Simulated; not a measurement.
# RPA@PBE/def2-SVPD run of C3H3 (propargyl radical)

What is the electronic atomisation energy of C3H3 (propargyl radical) at RPA@PBE/def2-SVPD? 

Program for the calculation: unnamed code.

30 further runs of the same task are left out: 30 set aside as unsound or not needed.

### Step 1. The structure to begin with

The species is C3H3 (6 atoms), meant as a doublet with charge 0. As SMILES, `[CH]=C=C`. Geometry: relaxed at PBE0-D4/def2-TZVP.

Bond lengths: C1–C2 1.221 Å, C2–C3 1.363 Å, C1–H4 1.064 Å, C3–H5 1.083 Å, C3–H6 1.083 Å. Angles: C1–C2–C3 180.0°, C2–C1–H4 180.0°, C2–C3–H5 120.7°, C2–C3–H6 120.7°, H5–C3–H6 118.5°.

### Step 2. A single-point energy at RPA@PBE/def2-SVPD

Input file molecule.yaml:

```yaml
crystal:
  periodic: [false, false, false]
  atoms:
    - symbol: C
      position_ang: [-1.297370, -0.372050, -0.660670]
    - symbol: C
      position_ang: [-0.243330, -0.069800, -0.124030]
    - symbol: C
      position_ang: [0.933680, 0.267820, 0.475340]
    - symbol: H
      position_ang: [-2.216040, -0.635710, -1.128070]
    - symbol: H
      position_ang: [1.865050, 0.234380, -0.075790]
    - symbol: H
      position_ang: [0.958010, 0.575350, 1.513210]
basis:
  gaussian:
    orbitals: def2-SVPD
accuracy: high
magnetization:
  spin_polarized: true
  initial_magnetization: 1
correlation:
  method: rpa
  frozen_orbitals: {C: 1, H: 0}
hamiltonian:
  xc: pbe
```

Launch:

```bash
$ dft run molecule.yaml --threads 1 --pin off --max-ram 3480MiB --events-out events.jsonl --progress --plain --runs-dir runs
```

Log:

```text
Warning: RAYON_NUM_THREADS=1 ignored (pool sized by the plan → 1); use --threads N
Functional definition: PBE
  name "PBE"
  parameter kappa = 0.804
  parameter beta = 0.06672455060314922
  exchange = pbe_x(kappa = kappa, mu = beta*pi^2/3)
  correlation = pbe_c(beta = beta)
1614 factors; integrals over basis functions are off by at most 3.2e-9 eV
mean field evaluation 1: about -3144.3150 eV, gradient 3.2e1 eV
mean field evaluation 2: about -3144.3114 eV, gradient 3.2e1 eV
mean field evaluation 4: about -3149.3852 eV, gradient 1.2e1 eV
mean field evaluation 8: about -3150.0551 eV, gradient 6.7e-2 eV
mean field evaluation 16: about -3150.0553 eV, gradient 1.1e-5 eV
mean field -3150.05531303 eV, -115.7623975697 hartree, gradient 3.0e-8 eV, S^2 0.761689; 0 other end points of the search recorded, 0 dependent functions left out
3 core orbitals not correlated: weight in the atoms' cores, before any rotation towards them, 1.000 or more for the frozen orbitals, at most 0.000 for the correlated occupied ones
reference -3133.06881551 eV, -115.1381552995 hartree; 8, 7 occupied and 73, 74 virtual orbitals, 1614 factors
Total energy: -3150.14688678 eV, -115.7657628431 hartree
```

Wall time 8.1 s (1 thread of Arm Neoverse V1, shared host); peak memory 0.25 GiB.

### Step 3. The C atom

Input file in.yaml:

```yaml
crystal:
  periodic: [false, false, false]
  atoms:
    - {symbol: C, position_ang: [0.000000, 0.000000, 0.000000]}
basis:
  gaussian: {orbitals: def2-SVPD}
hamiltonian: {xc: pbe}
accuracy: high
total_charge: 0
magnetization: {spin_polarized: true, initial_magnetization: 2}
correlation: {method: rpa, frozen_orbitals: {C: 1}}
```

Launch:

```bash
$ dft run in.yaml --threads 1 --pin off --max-ram 3480MiB --events-out events.jsonl --progress --plain --runs-dir runs
```

Log, shortened:

```text
Warning: RAYON_NUM_THREADS=1 ignored (pool sized by the plan → 1); use --threads N
[... 2 set-up lines as earlier in the session ...]
[...]
163 factors; integrals over basis functions are off by at most 3.2e-9 eV
[...]
mean field -1027.28937083 eV, -37.7521880564 hartree, gradient 1.9e-9 eV, S^2 2.002894; 5 other end points of the search recorded, 0 dependent functions left out
1 core orbitals not correlated: weight in the atoms' cores, before any rotation towards them, 1.000 or more for the frozen orbitals, at most 0.000 for the correlated occupied ones
reference -1024.33995119 eV, -37.6437988836 hartree; 3, 1 occupied and 16, 18 virtual orbitals, 163 factors
Total energy: -1028.08287947 eV, -37.7813489608 hartree
```

Run time: 0.76 s. Hardware: 1 thread of Arm Neoverse V1, shared host.

### Step 4. The H atom

Input file job.yaml:

```yaml
crystal:
  periodic: [false, false, false]
  atoms:
    - {symbol: H, position_ang: [0.000000, 0.000000, 0.000000]}
basis:
  gaussian:
    orbitals: def2-SVPD
magnetization:
  spin_polarized: true
  initial_magnetization: 1
hamiltonian:
  xc: {name: PBE}
correlation:
  method: rpa
  frozen_orbitals: {H: 0}
accuracy: high
```

Run the same way, it converges to -0.51464 Eh (log not shown).

### Step 5. Results

Level: RPA@PBE/def2-SVPD, 3 core orbitals frozen.

```
                                   quantity          value
                     molecule: total energy  -115.76576 Eh
 molecule: RPA correlation energy (valence)     -627.6 mEh
molecule: ⟨S²⟩ of the reference determinant          0.762
                       C atom: total energy   -37.78135 Eh
   C atom: RPA correlation energy (valence)     -137.6 mEh
  C atom: ⟨S²⟩ of the reference determinant          2.003
                       H atom: total energy    -0.51464 Eh
             H atom: RPA correlation energy      -15.4 mEh
  H atom: ⟨S²⟩ of the reference determinant          0.750
              electronic atomisation energy      23.886 eV
```

What this shows: Taking the molecule apart into free atoms costs 23.89 eV (2305 kJ/mol), before zero-point energy and without spin-orbit coupling.
